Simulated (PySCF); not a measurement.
# C₃H₉BTe: NMR shieldings, spin-spin couplings, relativistic core levels, part 2 of 2

PySCF 2.14.0. Atoms count from 0.

## 7. NMR shieldings: PBE0/pcJ-1 Te:dyall-v2z, non-relativistic

What the job is given:

```
{"job": {"kind": "hnmr", "xc": "PBE0", "basis": {"default": "pcJ-1", "Te": "dyall-v2z"}, "rel": "nr"}, "charge": 0, "multiplicity": 1}
C      1.215403    -0.760014     0.722804
B      0.091318     0.037145    -0.053922
C      0.022079     1.612592     0.061592
C     -0.835781    -0.716928    -1.060593
Te    -2.324059    -1.047883     0.521604
H      1.349734    -0.414540     1.759510
H      1.088507    -1.853439     0.728652
H      2.171075    -0.551231     0.204845
H      0.900348     2.008250    -0.483499
H     -0.869595     2.073098    -0.390120
H      0.122658     1.972153     1.097381
H     -1.343895    -0.170437    -1.864568
H     -0.545666    -1.725039    -1.386588
H     -3.032209     0.440441     0.295726
```

With the program's defaults for keys left out, this is: PBE0/pcJ-1 Te:dyall-v2z GIAO NMR shielding, non-relativistic, Gaussian nuclei, gas phase.

The log of the run:

```text
non-relativistic SCF
coarse grid: 51000 points
cycle   1  E = -6758.0633677185  dE = -2.181e+02  |g| = 8.014e+00  |ddm| = 3.680e+00
cycle   2  E = -6758.0890193969  dE = -2.565e-02  |g| = 2.392e+00  |ddm| = 1.545e+00
cycle   3  E = -6758.1263527048  dE = -3.733e-02  |g| = 1.234e+00  |ddm| = 1.890e+00
cycle   4  E = -6758.3056433543  dE = -1.793e-01  |g| = 3.491e-01  |ddm| = 1.367e+00
cycle   5  E = -6758.3416990340  dE = -3.606e-02  |g| = 7.288e-02  |ddm| = 4.616e-01
cycle   6  E = -6758.3429096113  dE = -1.211e-03  |g| = 2.243e-02  |ddm| = 8.472e-02
cycle   7  E = -6758.3430355681  dE = -1.260e-04  |g| = 4.991e-03  |ddm| = 2.681e-02
cycle   8  E = -6758.3430410414  dE = -5.473e-06  |g| = 8.089e-04  |ddm| = 5.595e-03
final grid: 107224 points
cycle   9  E = -6758.3431424035  dE = -1.852e-07  |g| = 1.011e-03  |ddm| = 3.632e-03
cycle  10  E = -6758.3431423824  dE =  2.113e-08  |g| = 1.114e-03  |ddm| = 2.176e-03
cycle  11  E = -6758.3431425581  dE = -1.757e-07  |g| = 8.487e-05  |ddm| = 1.113e-03
cycle  12  E = -6758.3431425588  dE = -6.676e-10  |g| = 6.348e-05  |ddm| = 1.519e-04
converged SCF energy = -6758.3431425588
check of the scalar solution
cycle   1  E = -6758.3431425589  dE = -6.758e+03  |FDS-SDF| = 6.348e-05
cycle   2  E = -6758.3431425581  dE =  8.022e-10  |FDS-SDF| = 8.268e-05
converged, E = -6758.3431425581

Field gradients (au) and densities at the nuclei (bohr^-3)
atom        Vxx        Vyy        Vzz        centre      nuclear mean
  0 C      0.0475     0.0875    -0.1350        125.148        125.146
  1 B     -0.2182    -0.2653     0.4835         70.680         70.679
  2 C      0.0484     0.0883    -0.1367        125.148        125.146
  3 C     -0.0900    -0.3248     0.4148        125.298        125.295
  4 Te     1.5756     6.2476    -7.8231      98274.636      97924.527
  5 H     -0.1420    -0.1486     0.2905          0.468          0.468
  6 H     -0.1450    -0.1465     0.2915          0.471          0.471
  7 H     -0.1405    -0.1433     0.2838          0.461          0.461
  8 H     -0.1405    -0.1434     0.2839          0.461          0.461
  9 H     -0.1448    -0.1471     0.2919          0.471          0.471
 10 H     -0.1418    -0.1488     0.2906          0.467          0.467
 11 H     -0.1401    -0.1538     0.2939          0.468          0.468
 12 H     -0.1370    -0.1537     0.2907          0.468          0.468
 13 H     -0.0647    -0.0885     0.1532          0.390          0.390

Core orbital energies (eV)
atom   shell        mean    spread
  4 Te 1s       -30488.930   0.000
  4 Te 2s        -4586.361   0.000
  4 Te 3s         -920.153   0.000
  4 Te 4s         -159.151   0.000
  4 Te 5s          -17.341   0.000
  4 Te 2p        -4301.212   0.050
  4 Te 3p         -800.548   0.144
  4 Te 4p         -117.392   0.380
  4 Te 3d         -579.078   0.120
  4 Te 4d          -46.521   0.418

Shielding tensors (ppm)
atom      isotropic    diamagn.    paramagn.     s11        s22        s33       span
  0 C       174.40      249.73      -75.33     164.24     171.52     187.43      23.19
  1 B        52.59      183.81     -131.22       0.29      32.99     124.48     124.19
  2 C       173.62      250.40      -76.78     162.36     170.67     187.83      25.46
  3 C       166.86      253.72      -86.85     159.73     165.60     175.26      15.53
  4 Te     3524.84     5365.51    -1840.67    2953.03    3029.32    4592.17    1639.15
  5 H        30.26       29.60        0.66      26.86      28.21      35.71       8.85
  6 H        31.15       30.24        0.91      26.38      31.01      36.06       9.68
  7 H        30.85       29.49        1.36      26.99      27.71      37.86      10.87
  8 H        30.87       29.70        1.17      26.85      27.81      37.95      11.10
  9 H        31.18       31.03        0.15      26.22      31.46      35.87       9.65
 10 H        30.31       29.95        0.36      27.02      28.22      35.69       8.67
 11 H        29.41       31.16       -1.76      22.63      26.29      39.30      16.67
 12 H        29.94       31.08       -1.14      23.60      26.77      39.46      15.86
 13 H        30.21       29.55        0.65      18.66      24.35      47.60      28.94
```

Wall time 75 s (1 thread of Arm Neoverse V2, shared host); peak memory 1.5 GiB.

## 8. Spin-spin couplings: PBE0/pcJ-1 Te:dyall-v2z, non-relativistic

Settings changed since step 7:

```diff
@@ -1,2 +1,2 @@
-{"job": {"kind": "hnmr", "xc": "PBE0", "basis": {"default": "pcJ-1", "Te": "dyall-v2z"}, "rel": "nr"}, "charge": 0, "multiplicity": 1}
+{"job": {"kind": "hj", "xc": "PBE0", "basis": {"default": "pcJ-1", "Te": "dyall-v2z"}, "rel": "nr", "atoms": [4]}, "charge": 0, "multiplicity": 1}
 C      1.215403    -0.760014     0.722804
```

Method: PBE0/pcJ-1 Te:dyall-v2z indirect spin-spin coupling, non-relativistic, Gaussian nuclei, gas phase.

The log of the run:

```text
non-relativistic SCF
coarse grid: 51000 points
cycle   1  E = -6758.0633677185  dE = -2.181e+02  |g| = 8.014e+00  |ddm| = 3.680e+00
cycle   2  E = -6758.0890193969  dE = -2.565e-02  |g| = 2.392e+00  |ddm| = 1.545e+00
cycle   3  E = -6758.1263527048  dE = -3.733e-02  |g| = 1.234e+00  |ddm| = 1.890e+00
cycle   4  E = -6758.3056433543  dE = -1.793e-01  |g| = 3.491e-01  |ddm| = 1.367e+00
cycle   5  E = -6758.3416990340  dE = -3.606e-02  |g| = 7.288e-02  |ddm| = 4.616e-01
cycle   6  E = -6758.3429096113  dE = -1.211e-03  |g| = 2.243e-02  |ddm| = 8.472e-02
cycle   7  E = -6758.3430355681  dE = -1.260e-04  |g| = 4.991e-03  |ddm| = 2.681e-02
cycle   8  E = -6758.3430410414  dE = -5.473e-06  |g| = 8.089e-04  |ddm| = 5.595e-03
final grid: 107224 points
cycle   9  E = -6758.3431424035  dE = -1.852e-07  |g| = 1.011e-03  |ddm| = 3.632e-03
cycle  10  E = -6758.3431423824  dE =  2.113e-08  |g| = 1.114e-03  |ddm| = 2.176e-03
cycle  11  E = -6758.3431425581  dE = -1.757e-07  |g| = 8.487e-05  |ddm| = 1.113e-03
cycle  12  E = -6758.3431425588  dE = -6.676e-10  |g| = 6.348e-05  |ddm| = 1.519e-04
converged SCF energy = -6758.3431425588
two-component SCF
cycle   1  E = -6758.3431425587  dE = -6.758e+03  |FDS-SDF| = 6.348e-05
cycle   2  E = -6758.3431425580  dE =  6.767e-10  |FDS-SDF| = 8.268e-05
converged, E = -6758.3431425580

Indirect spin-spin couplings
  i        j     bonds      J/Hz   K/1e19 T2/J   anisotropy/Hz
  4 125Te   0  13C    3      -11.53       12.00        11.2
  4 125Te   1  11B    2       11.80       -9.62        28.7
  4 125Te   2  13C    3       -0.44        0.45        11.5
  4 125Te   3  13C    1       51.99      -54.10       128.6
  4 125Te   5   1H    4       -2.12        0.55       -22.9
  4 125Te   6   1H    4       -6.28        1.64        -6.0
  4 125Te   7   1H    4      -28.27        7.40       -34.7
  4 125Te   8   1H    4       -2.59        0.68       -35.9
  4 125Te   9   1H    4       -1.18        0.31        -6.1
  4 125Te  10   1H    4        1.04       -0.27       -21.0
  4 125Te  11   1H    2      -11.14        2.91        46.3
  4 125Te  12   1H    2      -48.05       12.57        65.3
  4 125Te  13   1H    1       24.39       -6.38      -728.0
```

It took 2.4 min on 1 thread of Arm Neoverse V2, shared host; peak memory 1.3 GiB.

## 9. Shieldings side by side

```csv
run,Te4,H13,C3,C0,C2,H8,H11,time
"step 3, PBE0/pcJ-1 Te:dyall-v2z, spin–orbit",4607.4,38.4,169.7,177.1,175.6,29.8,28.5,4.5 min
"step 6, PBE0/pcJ-1 Te:dyall-v2z, spin-free",3477.5,30.1,163.0,174.4,173.6,30.9,29.3,83 s
"step 7, PBE0/pcJ-1 Te:dyall-v2z, non-relativistic",3524.8,30.2,166.9,174.4,173.6,30.9,29.4,75 s
```

## 10. Summary of results

The summary covers parts 1 to 2.

| quantity | value |
| --- | --- |
| point group | C1 |
| rotational constants (main isotopes) | 4.76, 1.38, 1.28 GHz |
| energy from spin-orbit coupling (step 3, PBE0/pcJ-1 Te:dyall-v2z, spin–orbit) | -1.0873 Eh |
| shieldings (step 3, PBE0/pcJ-1 Te:dyall-v2z, spin–orbit) | C0 177.1, B1 52.2, C2 175.6, C3 169.7, Te4 4607.4 ppm |
| energy from spin-orbit coupling (step 4, PBE0/pcJ-1 Te:dyall-v2z, spin–orbit) | -1.0873 Eh |
| largest reduced coupling (step 4, PBE0/pcJ-1 Te:dyall-v2z, spin–orbit) | Te4–H13: J = 301.6 Hz, K = -79·10¹⁹ T²/J |
| Te4 3d5/2 binding energy (step 5, PBE0/pcJ-1 Te:dyall-v2z, spin–orbit) | 577.6 eV, 3d3/2 588.2 eV |
| energy from spin-orbit coupling (step 5, PBE0/pcJ-1 Te:dyall-v2z, spin–orbit) | -1.0873 Eh |
| shieldings (step 6, PBE0/pcJ-1 Te:dyall-v2z, spin-free) | C0 174.4, B1 52.3, C2 173.6, C3 163.0, Te4 3477.5 ppm |
| shieldings (step 7, PBE0/pcJ-1 Te:dyall-v2z, non-relativistic) | C0 174.4, B1 52.6, C2 173.6, C3 166.9, Te4 3524.8 ppm |
| largest reduced coupling (step 8, PBE0/pcJ-1 Te:dyall-v2z, non-relativistic) | Te4–C3: J = 52.0 Hz, K = -54·10¹⁹ T²/J |

In words: The optimisation took 5 steps and gained 0.129 eV; among the close pairs (by a distance rule), B1–C3 changed most, from 1.521 to 1.563 Å. In step 3, Te4 has the widest tensor, 1769 ppm. Couplings to heavy atoms from non-relativistic runs lack large relativistic terms. Te4 moves most between the runs, by 1130 ppm; the labels say what changes from run to run.
